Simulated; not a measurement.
# Ta3W2: a closer look at a trial structure, part 4 of 4

This session takes a relaxed cell of Ta3W2 and sets out to see whether it has a gap, which orbitals make up the states near it and how charge is shared, tighten the relaxation, test it by its phonons and get its elastic tensor.

DFT PBE, scalar-relativistic, plane waves, PAW. Earlier steps stand in the parts before.

## 5. Strained cells: the elastic tensor

File input.yaml:

```yaml
crystal:
  lattice:
    - [0.0, 2.3237263807, 11.45203336]
    - [1.6256395786, 0.0, 11.45203336]
    - [1.6256395786, 2.3237263807, 0.0]
  atoms:
    - { symbol: Ta, position: [0.8023550607, 0.8023550607, 0.1976449393] }
    - { symbol: Ta, position: [0.1976449393, 0.1976449393, 0.8023550607] }
    - { symbol: Ta, position: [0.0, 0.0, 0.0] }
    - { symbol: W, position: [0.5990013278, 0.5990013278, 0.4009986722] }
    - { symbol: W, position: [0.4009986722, 0.4009986722, 0.5990013278] }
basis:
  ecutwfc: 420
kpoints:
  mp_grid: { grid: [14, 14, 14] }
hamiltonian:
  xc: pbe
scf:
  occupations: { method: fermi_dirac, width: 0.15 }
output:
  forces: true
  stress: true
  eigenvalues: true
elastic:
  mode: relaxed_ion
  amplitude: 0.005
  stencil: two_point
```

Run with:

```
> dft run input.yaml --threads 4 --pin off --max-ram 8192MiB --backend cpu --events-out ev --progress --plain --runs-dir out
```

What it wrote:

```text
Warning: RAYON_NUM_THREADS=4 ignored (pool sized by the plan → 4); use --threads N
band count auto-derived: 44 (N_el = 67.0; filled up to band 34; 41 by the electrons, moments and atoms)
Engine: dft, aarch64-unknown-linux-gnu
Pseudopotentials: kind: paw
Pseudopotential: Ta, paw, valence charge 13, recommended cutoff 420 eV (normal), Ta.paw
Pseudopotential: W, paw, valence charge 14, recommended cutoff 420 eV (normal), W.paw
Functional definition: PBE
  parameter kappa = 0.804
  parameter beta = 0.06672455060314922
  exchange = pbe_x(kappa = kappa, mu = beta*pi^2/3)
  correlation = pbe_c(beta = beta)
Crystal: 5 atoms, lattice volume = 86.521 Å³
Basis set: ecut = 420 eV, 1689 PW (Γ), exchange–correlation on 160×160×40 points (8 copies of the dense FFT grid, shifted against one another)
Bands: 44, of which v1, the nominal top of the filled ones, is band 34 counted from 1 (33 counted from 0)
Symmetry: 8 space group operations
Space group: Fmmm (ITA 69), of the structure as read, at distance tolerance 4.4e-5 Å
k-points: 428 of 2744
Non-local potential: Ta, projectors of the file, l = 0: 3, l = 1: 2, l = 2: 2, l = 3: 1
Non-local potential: W, projectors of the file, l = 0: 3, l = 1: 2, l = 2: 2, l = 3: 1
PAW form: soft (Blöchl's): semilocal exchange-correlation on the pseudo side does not see the compensation charge
PAW one-centre angular grid: Ta, 590 points (default); XC on 64 Gauss nodes
PAW one-centre angular grid: W, 590 points (default); XC on 64 Gauss nodes
Initial density: superposition of atomic densities (neutral atoms: chi_scale 0, normalization atom), corrected by the library's trained network
Initial wavefunctions: pseudopotential atomic-orbital guess
Functional: x = pbe(κ = 0.804, μ = 0.2195149727645171), c = pbe(β = 0.06672455060314922)
SCF iter   1: F=—  HF=-50566.796822 eV  |F-HF|=—  |Δ(HF+E_count)|=         —  Δρ=4.49e-3  dr2=7.47e-2  ethr=1.77e-3  ⟨swp⟩=5.0  Hψ=71095  notcnv=0
preconditioner: auto → Kerker (q_TF=auto, 2.614 Å⁻¹)  [metal: Δε(μ)=0.004 eV  Ē_g=5.342 eV  σ=0.150 eV  W_gap=0.01  n_scr=24 (ndim 8)  ℏωp=20.7 eV  f_vac=0.000  D(μ)=4.36/eV (n_scr^D=44)]
SCF iter   2: F=—  HF=-50566.792038 eV  |F-HF|=—  |Δ(HF+E_count)|=   4.78e-3  Δρ=2.52e-3  dr2=2.41e-2  ethr=1.12e-4  ⟨swp⟩=1.0  Hψ=22256  notcnv=0
SCF iter   3: F=—  HF=-50566.789784 eV  |F-HF|=—  |Δ(HF+E_count)|=   2.25e-3  Δρ=2.90e-4  dr2=8.77e-5  ethr=3.59e-5  ⟨swp⟩=1.4  Hψ=19096  notcnv=0
SCF iter   4: F=—  HF=-50566.789742 eV  |F-HF|=—  |Δ(HF+E_count)|=   4.18e-5  Δρ=5.85e-5  dr2=4.53e-6  ethr=1.31e-7  ⟨swp⟩=2.0  Hψ=24886  notcnv=0
SCF iter   5: F=—  HF=-50566.789793 eV  |F-HF|=—  |Δ(HF+E_count)|=   5.07e-5  Δρ=1.25e-5  dr2=1.52e-7  ethr=6.76e-9  ⟨swp⟩=2.2  Hψ=24924  notcnv=0
SCF iter   6: F=—  HF=-50566.789793 eV  |F-HF|=—  |Δ(HF+E_count)|=   2.22e-8  Δρ=2.58e-6  dr2=3.69e-9  ethr=2.27e-10  ⟨swp⟩=2.1  Hψ=25099  notcnv=0
SCF iter   7: F=—  HF=-50566.789793 eV  |F-HF|=—  |Δ(HF+E_count)|=  2.26e-10  Δρ=3.85e-7  dr2=1.30e-10  ethr=5.51e-12  ⟨swp⟩=2.5  Hψ=30920  notcnv=0
SCF iter   8: F=—  HF=-50566.789793 eV  |F-HF|=—  |Δ(HF+E_count)|=  2.91e-11  Δρ=5.47e-8  dr2=1.82e-12  ethr=1.93e-13 (applied; sched 1.00e-12)  ⟨swp⟩=2.3  Hψ=28723  notcnv=0
SCF iter   9: F=-50566.789793 eV  HF=-50566.789793 eV  |F-HF|=1.46e-11  |Δ(HF+E_count)|=  1.46e-11  Δρ=8.28e-9  dr2=5.58e-14  ethr=1.00e-12  ⟨swp⟩=5.3  Hψ=64291  notcnv=0
the search or the solves at the SCF's close seem to have found levels that the self-consistency loop had missed (the run counts 3). By its estimate they hold under 1e-12 electrons; where the run keeps them, the occupations were computed again with them
SCF 1 converged in 9 iterations: F = -50566.789793 eV  dr2 = 5.58e-14
relax step   1: F+E_penalty+E_count = -50566.78979315 eV  Δ(F+E_penalty+E_count) = +0.000e0 eV  max|allowed force component| = 7.657e-5 eV/Å  Δτ_max = 0.0000 Å  (9 SCF iters, accepted)
Initial density: handed on by an earlier stage of this run
Initial wavefunctions: pseudopotential atomic-orbital guess (no wavefunctions were taken with the density)
iter 1 solved again at ethr=9.85e-7 eV; its pass at ethr=3.10e-3 eV (dr2=6.60e-4 eV) is discarded
SCF iter   1: F=—  HF=-50566.789782 eV  |F-HF|=—  |Δ(HF+E_count)|=         —  Δρ=1.90e-4  dr2=7.20e-4  ethr=9.85e-7  ⟨swp⟩=2.4  Hψ=107725  notcnv=0
preconditioner: auto → Kerker (q_TF=auto, 2.614 Å⁻¹)  [metal: Δε(μ)=0.005 eV  Ē_g=5.350 eV  σ=0.150 eV  W_gap=0.01  n_scr=24 (ndim 8)  ℏωp=20.7 eV  f_vac=0.000  D(μ)=4.36/eV (n_scr^D=44)]
SCF iter   2: F=—  HF=-50566.789761 eV  |F-HF|=—  |Δ(HF+E_count)|=   2.12e-5  Δρ=1.05e-4  dr2=2.34e-4  ethr=9.85e-7  ⟨swp⟩=1.0  Hψ=18832  notcnv=0
SCF iter   3: F=—  HF=-50566.789752 eV  |F-HF|=—  |Δ(HF+E_count)|=   9.30e-6  Δρ=1.48e-5  dr2=2.50e-7  ethr=3.49e-7  ⟨swp⟩=1.0  Hψ=18832  notcnv=0
SCF iter   4: F=—  HF=-50566.789793 eV  |F-HF|=—  |Δ(HF+E_count)|=   4.15e-5  Δρ=2.35e-6  dr2=4.99e-9  ethr=3.74e-10  ⟨swp⟩=2.0  Hψ=24817  notcnv=0
SCF iter   5: F=—  HF=-50566.789793 eV  |F-HF|=—  |Δ(HF+E_count)|=  2.62e-10  Δρ=4.62e-7  dr2=1.65e-10  ethr=7.45e-12  ⟨swp⟩=2.2  Hψ=26362  notcnv=0
SCF iter   6: F=—  HF=-50566.789793 eV  |F-HF|=—  |Δ(HF+E_count)|=  3.64e-11  Δρ=8.68e-8  dr2=4.10e-12  ethr=2.47e-13 (applied; sched 1.00e-12)  ⟨swp⟩=2.4  Hψ=29679  notcnv=0
SCF iter   7: F=—  HF=-50566.789793 eV  |F-HF|=—  |Δ(HF+E_count)|=  2.18e-11  Δρ=1.58e-8  dr2=3.83e-13  ethr=6.13e-15 (applied; sched 1.00e-12)  ⟨swp⟩=2.3  Hψ=29666  notcnv=0
SCF iter   8: F=-50566.789793 eV  HF=-50566.789793 eV  |F-HF|=0.00e0  |Δ(HF+E_count)|=  2.91e-11  Δρ=2.57e-9  dr2=5.64e-15  ethr=1.00e-12  ⟨swp⟩=4.0  Hψ=54632  notcnv=0
SCF 2 converged in 8 iterations: F = -50566.789793 eV  dr2 = 5.64e-15
relax step   2: F+E_penalty+E_count = -50566.78979315 eV  Δ(F+E_penalty+E_count) = +3.347e-9 eV  max|allowed force component| = 2.108e-4 eV/Å  Δτ_max = 0.0000 Å  (8 SCF iters, rejected (line search))
Initial wavefunctions: those handed on with the density
iter 1 solved again at ethr=9.96e-11 eV; its pass at ethr=3.10e-3 eV (dr2=6.67e-8 eV) is discarded
SCF iter   1: F=—  HF=-50566.789809 eV  |F-HF|=—  |Δ(HF+E_count)|=         —  Δρ=3.13e-6  dr2=7.61e-8  ethr=9.96e-11  ⟨swp⟩=2.1  Hψ=72301  notcnv=0
preconditioner: auto → Kerker (q_TF=auto, 2.614 Å⁻¹)  [metal: Δε(μ)=0.008 eV  Ē_g=5.350 eV  σ=0.150 eV  W_gap=0.01  n_scr=24 (ndim 8)  ℏωp=20.7 eV  f_vac=0.000  D(μ)=4.36/eV (n_scr^D=44)]
SCF iter   2: F=—  HF=-50566.789793 eV  |F-HF|=—  |Δ(HF+E_count)|=   1.61e-5  Δρ=1.72e-6  dr2=2.50e-8  ethr=9.96e-11  ⟨swp⟩=1.0  Hψ=18789  notcnv=0
SCF iter   3: F=—  HF=-50566.789793 eV  |F-HF|=—  |Δ(HF+E_count)|=   1.94e-9  Δρ=3.21e-7  dr2=2.06e-10  ethr=3.73e-11  ⟨swp⟩=1.0  Hψ=18782  notcnv=0
SCF iter   4: F=—  HF=-50566.789793 eV  |F-HF|=—  |Δ(HF+E_count)|=  4.37e-11  Δρ=1.28e-7  dr2=2.99e-11  ethr=3.08e-13 (applied; sched 1.00e-12)  ⟨swp⟩=2.0  Hψ=24032  notcnv=0
SCF iter   5: F=—  HF=-50566.789793 eV  |F-HF|=—  |Δ(HF+E_count)|=  1.46e-11  Δρ=2.44e-8  dr2=2.40e-12  ethr=4.46e-14 (applied; sched 1.00e-12)  ⟨swp⟩=2.0  Hψ=25662  notcnv=0
iter 6 did not close the SCF: its close was put off for the readings that it lacked (scf_convergence_deferred on its scf_iter line)
SCF iter   6: F=-50566.789793 eV  HF=-50566.789793 eV  |F-HF|=7.28e-12  |Δ(HF+E_count)|=  1.46e-11  Δρ=4.85e-9  dr2=3.23e-14  ethr=3.58e-15 (applied; sched 1.00e-12)  ⟨swp⟩=1.6  Hψ=21323  notcnv=0
iter 7 did not close the SCF: its close was put off for the readings that it lacked (scf_convergence_deferred on its scf_iter line)
SCF iter   7: F=-50566.789793 eV  HF=-50566.789793 eV  |F-HF|=2.18e-11  |Δ(HF+E_count)|=    0.00e0  Δρ=9.97e-10  dr2=7.91e-16  ethr=1.49e-16 (applied; sched 1.00e-12)  ⟨swp⟩=1.4  Hψ=19214  notcnv=0  defer=4
iter 8 did not close the SCF: its close was put off for the readings that it lacked (scf_convergence_deferred on its scf_iter line)
SCF iter   8: F=-50566.789793 eV  HF=-50566.789793 eV  |F-HF|=0.00e0  |Δ(HF+E_count)|=  1.46e-11  Δρ=1.95e-10  dr2=5.99e-17  ethr=1.49e-16 (applied; sched 1.00e-12)  ⟨swp⟩=1.0  Hψ=18778  notcnv=0  defer=4
iter 9 did not close the SCF: its close was put off for the readings that it lacked (scf_convergence_deferred on its scf_iter line)
SCF iter   9: F=-50566.789793 eV  HF=-50566.789793 eV  |F-HF|=0.00e0  |Δ(HF+E_count)|=  1.46e-11  Δρ=4.89e-11  dr2=1.77e-18  ethr=1.49e-16 (applied; sched 1.00e-12)  ⟨swp⟩=1.0  Hψ=18778  notcnv=0  defer=4
SCF iter  10: F=-50566.789793 eV  HF=-50566.789793 eV  |F-HF|=2.18e-11  |Δ(HF+E_count)|=  2.18e-11  Δρ=1.68e-11  dr2=1.11e-18  ethr=1.00e-12  ⟨swp⟩=1.3  Hψ=39540  notcnv=0
SCF 3 converged in 10 iterations: F = -50566.789793 eV  dr2 = 1.11e-18
relax step   3: F+E_penalty+E_count = -50566.78979315 eV  Δ(F+E_penalty+E_count) = -4.075e-10 eV  max|allowed force component| = 3.244e-6 eV/Å  Δτ_max = 0.0000 Å  (10 SCF iters, accepted)
[... from here on, the SCF cycles and remarks between the steps are left out ...]
relax step   1: F+E_penalty+E_count = -50566.78746935 eV  Δ(F+E_penalty+E_count) = +0.000e0 eV  max|allowed force component| = 7.815e-3 eV/Å  Δτ_max = 0.0000 Å  (9 SCF iters, accepted)
relax step   2: F+E_penalty+E_count = -50566.78747348 eV  Δ(F+E_penalty+E_count) = -4.132e-6 eV  max|allowed force component| = 4.708e-4 eV/Å  Δτ_max = 0.0006 Å  (8 SCF iters, accepted)
relax step   3: F+E_penalty+E_count = -50566.78747350 eV  Δ(F+E_penalty+E_count) = -1.530e-8 eV  max|allowed force component| = 1.742e-4 eV/Å  Δτ_max = 0.0000 Å  (10 SCF iters, accepted)
relax step   4: F+E_penalty+E_count = -50566.78747350 eV  Δ(F+E_penalty+E_count) = +1.288e-9 eV  max|allowed force component| = 1.977e-4 eV/Å  Δτ_max = 0.0000 Å  (10 SCF iters, rejected (line search))
relax step   5: F+E_penalty+E_count = -50566.78747350 eV  Δ(F+E_penalty+E_count) = -2.394e-9 eV  max|allowed force component| = 2.735e-5 eV/Å  Δτ_max = 0.0000 Å  (10 SCF iters, accepted)
relax step   1: F+E_penalty+E_count = -50566.78752084 eV  Δ(F+E_penalty+E_count) = +0.000e0 eV  max|allowed force component| = 7.340e-3 eV/Å  Δτ_max = 0.0000 Å  (9 SCF iters, accepted)
relax step   2: F+E_penalty+E_count = -50566.78752472 eV  Δ(F+E_penalty+E_count) = -3.874e-6 eV  max|allowed force component| = 3.382e-4 eV/Å  Δτ_max = 0.0005 Å  (8 SCF iters, accepted)
relax step   3: F+E_penalty+E_count = -50566.78752472 eV  Δ(F+E_penalty+E_count) = -7.931e-9 eV  max|allowed force component| = 1.464e-6 eV/Å  Δτ_max = 0.0000 Å  (10 SCF iters, accepted)
relax step   1: F+E_penalty+E_count = -50566.78758673 eV  Δ(F+E_penalty+E_count) = +0.000e0 eV  max|allowed force component| = 1.954e-2 eV/Å  Δτ_max = 0.0000 Å  (9 SCF iters, accepted)
relax step   2: F+E_penalty+E_count = -50566.78761332 eV  Δ(F+E_penalty+E_count) = -2.658e-5 eV  max|allowed force component| = 6.925e-4 eV/Å  Δτ_max = 0.0014 Å  (8 SCF iters, accepted)
relax step   3: F+E_penalty+E_count = -50566.78761335 eV  Δ(F+E_penalty+E_count) = -3.156e-8 eV  max|allowed force component| = 3.287e-4 eV/Å  Δτ_max = 0.0001 Å  (11 SCF iters, accepted)
relax step   4: F+E_penalty+E_count = -50566.78761336 eV  Δ(F+E_penalty+E_count) = -7.545e-9 eV  max|allowed force component| = 8.466e-5 eV/Å  Δτ_max = 0.0000 Å  (10 SCF iters, accepted)
relax step   5: F+E_penalty+E_count = -50566.78761336 eV  Δ(F+E_penalty+E_count) = -9.459e-10 eV  max|allowed force component| = 1.377e-7 eV/Å  Δτ_max = 0.0000 Å  (10 SCF iters, accepted)
relax step   1: F+E_penalty+E_count = -50566.78762156 eV  Δ(F+E_penalty+E_count) = +0.000e0 eV  max|allowed force component| = 1.958e-2 eV/Å  Δτ_max = 0.0000 Å  (9 SCF iters, accepted)
relax step   2: F+E_penalty+E_count = -50566.78764908 eV  Δ(F+E_penalty+E_count) = -2.752e-5 eV  max|allowed force component| = 7.052e-4 eV/Å  Δτ_max = 0.0014 Å  (8 SCF iters, accepted)
relax step   3: F+E_penalty+E_count = -50566.78764912 eV  Δ(F+E_penalty+E_count) = -3.465e-8 eV  max|allowed force component| = 4.563e-6 eV/Å  Δτ_max = 0.0000 Å  (7 SCF iters, accepted)
relax step   1: F+E_penalty+E_count = -50566.78746868 eV  Δ(F+E_penalty+E_count) = +0.000e0 eV  max|allowed force component| = 1.060e-2 eV/Å  Δτ_max = 0.0000 Å  (9 SCF iters, accepted)
relax step   2: F+E_penalty+E_count = -50566.78747960 eV  Δ(F+E_penalty+E_count) = -1.092e-5 eV  max|allowed force component| = 2.781e-3 eV/Å  Δτ_max = 0.0010 Å  (8 SCF iters, accepted)
relax step   3: F+E_penalty+E_count = -50566.78748021 eV  Δ(F+E_penalty+E_count) = -6.150e-7 eV  max|allowed force component| = 3.085e-5 eV/Å  Δτ_max = 0.0002 Å  (10 SCF iters, accepted)
relax step   1: F+E_penalty+E_count = -50566.78753448 eV  Δ(F+E_penalty+E_count) = +0.000e0 eV  max|allowed force component| = 1.019e-2 eV/Å  Δτ_max = 0.0000 Å  (9 SCF iters, accepted)
relax step   2: F+E_penalty+E_count = -50566.78754551 eV  Δ(F+E_penalty+E_count) = -1.104e-5 eV  max|allowed force component| = 7.506e-4 eV/Å  Δτ_max = 0.0009 Å  (8 SCF iters, accepted)
relax step   3: F+E_penalty+E_count = -50566.78754557 eV  Δ(F+E_penalty+E_count) = -6.038e-8 eV  max|allowed force component| = 1.118e-6 eV/Å  Δτ_max = 0.0001 Å  (7 SCF iters, accepted)
relax step   1: F+E_penalty+E_count = -50566.78924170 eV  Δ(F+E_penalty+E_count) = +0.000e0 eV  max|allowed force component| = 9.890e-3 eV/Å  Δτ_max = 0.0000 Å  (9 SCF iters, accepted)
relax step   2: F+E_penalty+E_count = -50566.78894130 eV  Δ(F+E_penalty+E_count) = +3.004e-4 eV  max|allowed force component| = 4.238e-2 eV/Å  Δτ_max = 0.0104 Å  (8 SCF iters, rejected (line search))
relax step   3: F+E_penalty+E_count = -50566.78926207 eV  Δ(F+E_penalty+E_count) = -2.038e-5 eV  max|allowed force component| = 3.759e-4 eV/Å  Δτ_max = 0.0021 Å  (8 SCF iters, accepted)
relax step   4: F+E_penalty+E_count = -50566.78926210 eV  Δ(F+E_penalty+E_count) = -2.560e-8 eV  max|allowed force component| = 1.084e-4 eV/Å  Δτ_max = 0.0001 Å  (10 SCF iters, accepted)
relax step   5: F+E_penalty+E_count = -50566.78926210 eV  Δ(F+E_penalty+E_count) = -2.146e-9 eV  max|allowed force component| = 1.280e-6 eV/Å  Δτ_max = 0.0000 Å  (10 SCF iters, accepted)
relax step   1: F+E_penalty+E_count = -50566.78924170 eV  Δ(F+E_penalty+E_count) = +0.000e0 eV  max|allowed force component| = 9.890e-3 eV/Å  Δτ_max = 0.0000 Å  (9 SCF iters, accepted)
relax step   2: F+E_penalty+E_count = -50566.78926209 eV  Δ(F+E_penalty+E_count) = -2.039e-5 eV  max|allowed force component| = 4.182e-4 eV/Å  Δτ_max = 0.0021 Å  (7 SCF iters, accepted)
relax step   3: F+E_penalty+E_count = -50566.78926210 eV  Δ(F+E_penalty+E_count) = -1.300e-8 eV  max|allowed force component| = 9.187e-5 eV/Å  Δτ_max = 0.0000 Å  (10 SCF iters, accepted)
relax step   4: F+E_penalty+E_count = -50566.78926210 eV  Δ(F+E_penalty+E_count) = -1.324e-9 eV  max|allowed force component| = 1.294e-5 eV/Å  Δτ_max = 0.0000 Å  (10 SCF iters, accepted)
relax step   1: F+E_penalty+E_count = -50566.78925224 eV  Δ(F+E_penalty+E_count) = +0.000e0 eV  max|allowed force component| = 3.805e-3 eV/Å  Δτ_max = 0.0000 Å  (8 SCF iters, accepted)
relax step   2: F+E_penalty+E_count = -50566.78925420 eV  Δ(F+E_penalty+E_count) = -1.962e-6 eV  max|allowed force component| = 2.220e-3 eV/Å  Δτ_max = 0.0007 Å  (10 SCF iters, accepted)
relax step   3: F+E_penalty+E_count = -50566.78925481 eV  Δ(F+E_penalty+E_count) = -6.092e-7 eV  max|allowed force component| = 3.767e-5 eV/Å  Δτ_max = 0.0002 Å  (10 SCF iters, accepted)
relax step   1: F+E_penalty+E_count = -50566.78925224 eV  Δ(F+E_penalty+E_count) = +0.000e0 eV  max|allowed force component| = 3.805e-3 eV/Å  Δτ_max = 0.0000 Å  (8 SCF iters, accepted)
relax step   2: F+E_penalty+E_count = -50566.78925480 eV  Δ(F+E_penalty+E_count) = -2.565e-6 eV  max|allowed force component| = 1.398e-4 eV/Å  Δτ_max = 0.0005 Å  (10 SCF iters, accepted)
relax step   3: F+E_penalty+E_count = -50566.78925481 eV  Δ(F+E_penalty+E_count) = -6.723e-9 eV  max|allowed force component| = 2.355e-5 eV/Å  Δτ_max = 0.0000 Å  (10 SCF iters, accepted)
relax step   1: F+E_penalty+E_count = -50566.78935694 eV  Δ(F+E_penalty+E_count) = +0.000e0 eV  max|allowed force component| = 1.794e-4 eV/Å  Δτ_max = 0.0000 Å  (8 SCF iters, accepted)
relax step   2: F+E_penalty+E_count = -50566.78935694 eV  Δ(F+E_penalty+E_count) = -4.140e-9 eV  max|allowed force component| = 6.850e-5 eV/Å  Δτ_max = 0.0000 Å  (10 SCF iters, accepted)
SCF iter   1: F=—  HF=-50566.789373 eV  |F-HF|=—  |Δ(HF+E_count)|=         —  Δρ=7.79e-7  dr2=4.39e-9  ethr=2.00e-11  ⟨swp⟩=8.4  Hψ=141755  notcnv=0
SCF iter   2: F=—  HF=-50566.789357 eV  |F-HF|=—  |Δ(HF+E_count)|=   1.60e-5  Δρ=4.20e-7  dr2=1.13e-9  ethr=6.56e-12  ⟨swp⟩=2.0  Hψ=58769  notcnv=0
SCF iter   3: F=—  HF=-50566.789357 eV  |F-HF|=—  |Δ(HF+E_count)|=  4.37e-11  Δρ=1.04e-7  dr2=2.48e-11  ethr=1.68e-12  ⟨swp⟩=1.0  Hψ=32661  notcnv=0
SCF iter   4: F=—  HF=-50566.789357 eV  |F-HF|=—  |Δ(HF+E_count)|=  1.46e-11  Δρ=5.35e-8  dr2=8.47e-13  ethr=3.71e-14 (applied; sched 1.00e-12)  ⟨swp⟩=1.0  Hψ=32688  notcnv=0
iter 5 did not close the SCF: its close was put off for the readings that it lacked (scf_convergence_deferred on its scf_iter line)
SCF iter   5: F=-50566.789357 eV  HF=-50566.789357 eV  |F-HF|=7.28e-12  |Δ(HF+E_count)|=  2.18e-11  Δρ=6.50e-9  dr2=2.69e-14  ethr=1.26e-15 (applied; sched 1.00e-12)  ⟨swp⟩=2.0  Hψ=43231  notcnv=0  defer=3
iter 6 did not close the SCF: its close was put off for the readings that it lacked (scf_convergence_deferred on its scf_iter line)
SCF iter   6: F=-50566.789357 eV  HF=-50566.789357 eV  |F-HF|=7.28e-12  |Δ(HF+E_count)|=  7.28e-12  Δρ=1.66e-9  dr2=1.90e-15  ethr=1.49e-16 (applied; sched 1.00e-12)  ⟨swp⟩=1.0  Hψ=32683  notcnv=0  defer=17
iter 7 did not close the SCF: its close was put off for the readings that it lacked (scf_convergence_deferred on its scf_iter line)
SCF iter   7: F=-50566.789357 eV  HF=-50566.789357 eV  |F-HF|=1.46e-11  |Δ(HF+E_count)|=  2.18e-11  Δρ=4.64e-10  dr2=1.89e-16  ethr=1.49e-16 (applied; sched 1.00e-12)  ⟨swp⟩=1.0  Hψ=32661  notcnv=0  defer=17
iter 8 did not close the SCF: its close was put off for the readings that it lacked (scf_convergence_deferred on its scf_iter line)
SCF iter   8: F=-50566.789357 eV  HF=-50566.789357 eV  |F-HF|=1.46e-11  |Δ(HF+E_count)|=    0.00e0  Δρ=1.75e-10  dr2=1.53e-17  ethr=1.49e-16 (applied; sched 1.00e-12)  ⟨swp⟩=1.0  Hψ=32661  notcnv=0  defer=17
SCF iter   9: F=-50566.789357 eV  HF=-50566.789357 eV  |F-HF|=2.91e-11  |Δ(HF+E_count)|=    0.00e0  Δρ=5.47e-11  dr2=1.96e-18  ethr=1.00e-12  ⟨swp⟩=1.0  Hψ=68403  notcnv=0
SCF 54 converged in 9 iterations: F = -50566.789357 eV  dr2 = 1.96e-18
relax step   3: F+E_penalty+E_count = -50566.78935694 eV  Δ(F+E_penalty+E_count) = -3.638e-10 eV  max|allowed force component| = 1.002e-6 eV/Å  Δτ_max = 0.0000 Å  (9 SCF iters, accepted)
iter 1 solved again at ethr=1.00e-12 eV; its pass at ethr=3.10e-3 eV (dr2=7.08e-11 eV) is discarded
SCF iter   1: F=—  HF=-50566.789373 eV  |F-HF|=—  |Δ(HF+E_count)|=         —  Δρ=3.85e-7  dr2=6.75e-11  ethr=1.00e-12  ⟨swp⟩=2.5  Hψ=134741  notcnv=0
Step cancelled. What follows is not a result of the run: it is the report of the last solve that finished, which converged after 9 SCF iterations.
Free energy (F): -50566.789357 eV
Harris-Foulkes:  -50566.789357 eV  (|F-HF|=2.91e-11)
Internal energy: -50566.466030 eV  (E = F + TS)
E sigma→0 (E₀):  -50566.627694 eV
Entropy (-TS):   -0.323327 eV (-64.665 meV/atom)
Fermi energy:    19.693332 eV
--- Per-component energies (eV) ---
  E_band       = -496.261653
  E_kinetic    = 1996.259429
  E_local      = -2938.545566  (includes V_loc(G=0)·N_el)
  E_nonlocal   = 46.536232
  E_hartree    = 1038.973004
  E_xc         = -1188.708806
  E_vxc        = -1089.043452  (∫ρ·V_xc dr)
  E_paw        = -42315.229931  (= ΣΔE_a)
  E_vpaw       = -589.414619  (= ΣTr[D̂ρ^β])
  E_aug_tail   = 0.000314  (compensation charges beyond the density's cutoff)
  E_ewald      = -7205.750706
  E_smearing   = -0.323327  (= −TS)
  E_closure    = 0.000000  (closes the sum)
  Σ components = -50566.789357   (vs F -50566.789357, Δ=0.00e0)
--- Forces (eV/Å), atoms counted from 1 ---
  atom   1  Ta     0.00000000    -0.00000000     0.00000100
  atom   2  Ta     0.00000000     0.00000000    -0.00000100
  atom   3  Ta     0.00000000     0.00000000     0.00000000
  atom   4  W      0.00000000    -0.00000000     0.00000089
  atom   5  W     -0.00000000     0.00000000    -0.00000089
  max |Σ_I F_I| component: 0.00e0 eV/Å
End of that report.
Error: SIGTERM received: cancelled by the caller after 1 completed SCF iterations
```

It took 22 min on 4 threads of Arm Neoverse V2, shared host.

Time ran out before the run ended; nothing from it is used below.

## 6. Outcome

This closing draws on all 4 parts.

| quantity | value |
| --- | --- |
| gap | none (metal) |
| states at the Fermi level | 4.37 per eV per cell |
| Bader charges | Ta +0.21 to +0.42, W -0.42 e |

**Reading.** It comes out metallic. Of the projected weight within 0.25 eV of the Fermi level, the largest part is Ta 5d (62 %) and W 5d (29 %). Bader charges reach 0.4 e, so charge transfer in this metal is moderate. These runs have no spin-orbit coupling; with Ta, W it would split and shift bands.
